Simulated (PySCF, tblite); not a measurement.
# C₅H₈BF: geometry, infrared bands and NMR shifts

Wanted: the infrared bands and NMR shifts of C₅H₈BF (`B/C(C=C)=C(/C)F`), by calculation.

Programs: tblite 0.8.0 and PySCF 2.14.0, with density-fitted response routines of our own. Each step states its level of theory. These are calculated values for one molecule in the gas phase, unless marked as measured. Atoms are numbered from 0 throughout.

### Step 1. The starting structure

15 atoms, charge 0, multiplicity 1; geometry from: force field or distance geometry start.

Bonds of the start (Å): B0–C1 1.57, C1–C2 1.50, C2–C3 1.34, C1–C4 1.35, C4–C5 1.50, C4–F6 1.37, B0–H7 1.19, B0–H8 1.18, C2–H9 1.07, C3–H10 1.08, C3–H11 1.10, C5–H12 1.10, C5–H13 1.11, C5–H14 1.12.

### Step 2. Geometry optimisation with GFN2-xTB

The job: settings as JSON, then the geometry in Å.

```
{"job": {"kind": "relax", "xc": "GFN2-xTB", "basis": "xTB"}, "charge": 0, "multiplicity": 1}
B     -1.438500     1.479800    -0.126800
C     -0.269500     0.441600    -0.007700
C     -0.544700    -0.970800     0.411000
C     -1.715400    -1.572400     0.160400
C      1.000000     0.851400    -0.213500
C      2.183600    -0.061400    -0.128200
F      1.246500     2.146800    -0.578400
H     -1.233600     2.604900    -0.445800
H     -2.544900     1.192100     0.184800
H      0.214500    -1.549800     0.898700
H     -2.527100    -1.094600    -0.358800
H     -1.857700    -2.610100     0.482600
H      2.057000    -0.925900    -0.798600
H      2.319000    -0.417300     0.915800
H      3.106200     0.493900    -0.417600
```

On the command line:

```bash
OMP_NUM_THREADS=1 python probes_run.py task.json out
```

The driver reads the jobs from task.json and runs them one after another.

The program printed:

```text
step      E/eV     max force
  0    -562.77270    1.371
  1    -562.83855    0.677
  2    -562.87202    0.522
  3    -562.89116    0.390
  4    -562.89797    0.269
  5    -562.90333    0.215
  6    -562.90869    0.234
  7    -562.91248    0.191
  8    -562.91416    0.096
  9    -562.91496    0.073
 10    -562.91560    0.072
 11    -562.91623    0.057
 12    -562.91662    0.048
 13    -562.91684    0.038
 14    -562.91704    0.041
 15    -562.91726    0.035
 16    -562.91744    0.030
 17    -562.91755    0.022
 18    -562.91762    0.021
 19    -562.91770    0.022
 20    -562.91779    0.025
 21    -562.91787    0.023
 22    -562.91794    0.022
 23    -562.91800    0.021
 24    -562.91807    0.021
 25    -562.91814    0.020
 26    -562.91819    0.019
 27    -562.91823    0.022
 28    -562.91827    0.024
 29    -562.91833    0.021
 30    -562.91839    0.021
 31    -562.91845    0.019
 32    -562.91849    0.019
 33    -562.91854    0.015
 34    -562.91859    0.019
 35    -562.91864    0.020
 36    -562.91869    0.015
 37    -562.91873    0.018
 38    -562.91879    0.019
 39    -562.91886    0.020
 40    -562.91892    0.023
 41    -562.91897    0.020
 42    -562.91902    0.023
 43    -562.91908    0.020
 44    -562.91916    0.022
 45    -562.91923    0.020
 46    -562.91929    0.018
 47    -562.91934    0.017
 48    -562.91939    0.015
 49    -562.91942    0.011
 50    -562.91943    0.011
 51    -562.91944    0.011
 52    -562.91945    0.009
```

Step by step: (not every step is listed)

```csv
step,energy from step 0 (eV),largest force (eV/Å)
0,0.0000,1.3709
1,-0.0659,0.6769
2,-0.0993,0.5222
3,-0.1185,0.3896
4,-0.1253,0.2692
5,-0.1306,0.2153
6,-0.1360,0.2338
7,-0.1398,0.1912
8,-0.1415,0.0962
11,-0.1435,0.0571
14,-0.1443,0.0413
17,-0.1449,0.0222
20,-0.1451,0.0250
23,-0.1453,0.0214
26,-0.1455,0.0193
29,-0.1456,0.0215
32,-0.1458,0.0193
35,-0.1459,0.0201
38,-0.1461,0.0188
41,-0.1463,0.0205
44,-0.1465,0.0221
47,-0.1466,0.0173
48,-0.1467,0.0151
49,-0.1467,0.0106
50,-0.1467,0.0107
51,-0.1467,0.0106
52,-0.1467,0.0090
```

Distances of close pairs at the start and the end, largest changes first:

```csv
bond,before (Å),after (Å),change (Å)
C1–C2,1.499,1.468,-0.031
C5–H14,1.115,1.087,-0.028
C5–H13,1.111,1.091,-0.021
B0–C1,1.568,1.548,-0.020
B0–H7,1.187,1.168,-0.020
C3–H11,1.096,1.077,-0.019
C4–F6,1.368,1.350,-0.018
B0–H8,1.185,1.168,-0.017
```

The end geometry stands in the next job.

### Step 3. Harmonic vibrations with GFN2-xTB

The job: settings as JSON, then the geometry in Å.

```
{"job": {"kind": "ir", "xc": "GFN2-xTB", "basis": "xTB"}, "charge": 0, "multiplicity": 1}
B     -1.454816     1.494499    -0.102338
C     -0.312783     0.455505     0.011096
C     -0.571715    -0.939671     0.386471
C     -1.703664    -1.584101     0.139062
C      0.975790     0.803821    -0.194402
C      2.189930    -0.061900    -0.124901
F      1.285147     2.080017    -0.508675
H     -1.242207     2.547155    -0.560409
H     -2.523130     1.235560     0.291898
H      0.228983    -1.462210     0.895382
H     -2.523199    -1.115671    -0.377651
H     -1.845995    -2.608364     0.438940
H      2.073062    -0.937502    -0.761327
H      2.361463    -0.404079     0.896245
H      3.058720     0.504930    -0.451303
```

The program printed:

```text
mode    cm-1     km/mol
  1      66.9      0.21
  2     100.6      0.14
  3     125.3      1.51
  4     158.7      1.00
  5     225.1      1.27
  6     285.9      0.59
  7     298.5      0.13
  8     385.9      2.28
  9     461.3      5.13
 10     487.5      4.73
 11     522.1      4.59
 12     669.1      9.67
 13     730.2     26.25
 14     820.8    149.35
 15     825.3     23.23
 16     891.4      8.62
 17     953.5     30.53
 18    1009.3      0.22
 19    1010.7     10.80
 20    1018.8     23.80
 21    1063.8      5.02
 22    1176.4     66.43
 23    1195.1     54.20
 24    1275.7    145.64
 25    1305.6      4.15
 26    1391.0     28.00
 27    1405.5      4.21
 28    1457.9     11.85
 29    1465.6      2.41
 30    1609.0    266.21
 31    1678.1      4.19
 32    2656.4    114.93
 33    2691.2    111.18
 34    2996.0     10.28
 35    3022.8      5.04
 36    3040.9     37.24
 37    3051.0      7.73
 38    3109.1     17.92
 39    3136.6     39.63
```

The strongest bands and the atoms that carry them (share of the mass-weighted mode):

```csv
cm⁻¹,km/mol,atoms
821,149.3,"H8 32 %, H7 31 %, B0 26 %"
1176,66.4,"C4 19 %, H7 18 %, C1 18 %, H8 13 %"
1195,54.2,"C4 35 %, H7 22 %, H8 17 %"
1276,145.6,"C1 43 %, B0 15 %, C4 12 %"
1609,266.2,"C4 53 %, C1 43 %"
2656,114.9,"H8 55 %, H7 41 %"
2691,111.2,"H7 52 %, H8 37 %, B0 11 %"
3137,39.6,"H10 61 %, H11 29 %"
```

### Step 4. Shielding tensors: PBE0/pcSseg-1

Settings changed since step 3:

```diff
@@ -1,2 +1,2 @@
-{"job": {"kind": "ir", "xc": "GFN2-xTB", "basis": "xTB"}, "charge": 0, "multiplicity": 1}
+{"job": {"kind": "nmr", "xc": "PBE0", "basis": "pcSseg-1"}, "charge": 0, "multiplicity": 1}
 B     -1.454816     1.494499    -0.102338
```

With the program's defaults for keys left out, this is: GIAO PBE0/pcSseg-1 NMR shielding, non-relativistic, gas phase.

The program printed:

```text
coarse grid: 12568 points
cycle   1  E = -319.4386551591  dE =  7.752e-01  |g| = 5.924e-01  |ddm| = 3.409e+00
cycle   2  E = -319.3239109212  dE =  1.147e-01  |g| = 9.377e-01  |ddm| = 1.146e+00
cycle   3  E = -319.5158927020  dE = -1.920e-01  |g| = 1.374e-01  |ddm| = 7.692e-01
cycle   4  E = -319.5203898267  dE = -4.497e-03  |g| = 5.043e-02  |ddm| = 1.861e-01
cycle   5  E = -319.5209304463  dE = -5.406e-04  |g| = 1.566e-02  |ddm| = 5.326e-02
cycle   6  E = -319.5209763840  dE = -4.594e-05  |g| = 3.557e-03  |ddm| = 1.536e-02
cycle   7  E = -319.5209792242  dE = -2.840e-06  |g| = 7.547e-04  |ddm| = 3.751e-03
final grid: 121832 points
cycle   8  E = -319.5692713893  dE = -5.021e-05  |g| = 7.986e-03  |ddm| = 4.486e-02
cycle   9  E = -319.5692649227  dE =  6.467e-06  |g| = 1.021e-02  |ddm| = 1.580e-02
cycle  10  E = -319.5692869603  dE = -2.204e-05  |g| = 1.701e-03  |ddm| = 9.057e-03
cycle  11  E = -319.5692874552  dE = -4.949e-07  |g| = 2.685e-04  |ddm| = 1.545e-03
cycle  12  E = -319.5692874672  dE = -1.207e-08  |g| = 1.462e-04  |ddm| = 3.361e-04
cycle  13  E = -319.5692874726  dE = -5.370e-09  |g| = 3.438e-05  |ddm| = 1.578e-04
cycle  14  E = -319.5692874729  dE = -2.904e-10  |g| = 8.159e-06  |ddm| = 3.728e-05
converged SCF energy = -319.5692874729

GIAO shielding tensors (ppm)
atom      isotropic    diamagn.    paramagn.     s11        s22        s33       span
  0 B       31.476     191.567    -160.090    -25.383    -14.354    134.166    159.548
  1 C       53.276     258.548    -205.271    -48.233     48.385    159.677    207.910
  2 C       44.039     256.704    -212.665    -76.867     51.468    157.517    234.383
  3 C       62.035     254.526    -192.491    -45.898     67.880    164.122    210.020
  4 C       -2.908     253.088    -255.996   -104.131     32.837     62.569    166.700
  5 C      166.364     251.403     -85.039    154.604    157.516    186.972     32.368
  6 F      208.784     474.415    -265.631    100.365    212.332    313.654    213.289
  7 H       24.392      30.671      -6.278     18.544     26.141     28.493      9.949
  8 H       24.550      31.023      -6.473     18.228     26.756     28.667     10.440
  9 H       25.089      33.805      -8.715     21.698     23.566     30.005      8.307
 10 H       25.953      32.335      -6.381     22.943     25.459     29.458      6.516
 11 H       26.175      29.746      -3.571     23.542     25.384     29.601      6.059
 12 H       29.277      30.289      -1.012     25.538     28.259     34.035      8.497
 13 H       29.123      29.580      -0.457     25.518     27.530     34.322      8.804
 14 H       29.524      27.902       1.623     25.241     28.534     34.798      9.558
```

It took 22 s on 1 thread of Arm Neoverse V1, shared host; peak memory 0.73 GiB.

The references, computed at this level on geometries of the same kind, shield at (ppm): 1H TMS 31.72, 13C TMS 186.9, 19F CFCl3 170.9, 11B BF3·OEt2 100.1. Their shielding less the atom's gives the shift. The references are single molecules in the gas phase, so shifts against H2O, NH3, PH3, H3PO4 or CFCl3 are not on the usual liquid scales and can be off by tens of ppm. Atoms listed in one row are averaged.

```csv
atoms,environment,σ (ppm),δ (ppm),δ scaled to CDCl3
C4,fully substituted alkene carbon,-2.9,189.8,183.4
C2,alkene CH,44.0,142.9,137.5
C1,fully substituted alkene carbon,53.3,133.6,128.5
C3,terminal =CH2 carbon,62.0,124.9,120.0
C5,allylic methyl carbon,166.4,20.6,18.2
"H7, H8",hydrogen on a boron bonded to C,24.47,7.25,–
H9,hydrogen on an alkene CH,25.09,6.63,6.35
H10,hydrogen on a terminal =CH2 carbon,25.95,5.76,5.54
H11,hydrogen on a terminal =CH2 carbon,26.18,5.54,5.33
"H12, H13, H14",hydrogen on an allylic methyl carbon,29.31,2.41,2.38
B0,"boron bonded to C, 2 H",31.5,68.6,–
F6,vinylic fluorine,208.8,-37.8,–
```

The scaled column applies a straight-line fit of computed shieldings to shifts measured in CDCl3, and one for carbons that bear F (root-mean-square error 0.16 ppm for H, 1.9 ppm for C).

The run also stored atomic charges by several schemes (e):

```csv
atoms,Mulliken,IAO,Hirshfeld,ESP fit
B0,0.26,0.01,0.12,0.33
C1,-0.41,-0.20,-0.11,-0.26
C2,-0.18,-0.13,-0.05,-0.08
C3,-0.14,-0.31,-0.10,-0.46
C4,0.23,0.37,0.14,0.41
C5,-0.24,-0.46,-0.12,-0.50
F6,-0.26,-0.26,-0.06,-0.19
```

Mayer bond orders: B0–C1 1.03, C1–C2 1.05, C2–C3 1.96, C1–C4 1.65, C4–C5 1.10, C4–F6 0.96.

### Step 5. Results

```
                                                              quantity                                 value
                             strongest single infrared mode (GFN2-xTB)                 1609 cm⁻¹, 266 km/mol
                                          zero-point energy (GFN2-xTB)                         71.2 kcal/mol
                                13C shifts against TMS (PBE0/pcSseg-1)  189.8, 142.9, 133.6, 124.9, 20.6 ppm
1H shifts against TMS (PBE0/pcSseg-1, means over atoms taken as alike)      7.25, 6.63, 5.76, 5.54, 2.41 ppm
                           11B shifts against BF3·OEt2 (PBE0/pcSseg-1)                              68.6 ppm
                              19F shifts against CFCl3 (PBE0/pcSseg-1)                             -37.8 ppm
```

The optimisation took 52 steps and gained 0.147 eV; among the close pairs (by a distance rule), C1–C2 changed most, from 1.499 to 1.468 Å. All 39 modes are real, so the xTB geometry is a minimum. The strongest single mode, at 1609 cm⁻¹, moves mainly C4 and C1. GFN2-xTB is a fitted tight-binding method: band positions and strengths are rough. Its intensities can rank the bands wrongly. At PBE0/pcSseg-1: The largest span, 234 ppm, is at C2, where the paramagnetic term is -213 ppm.
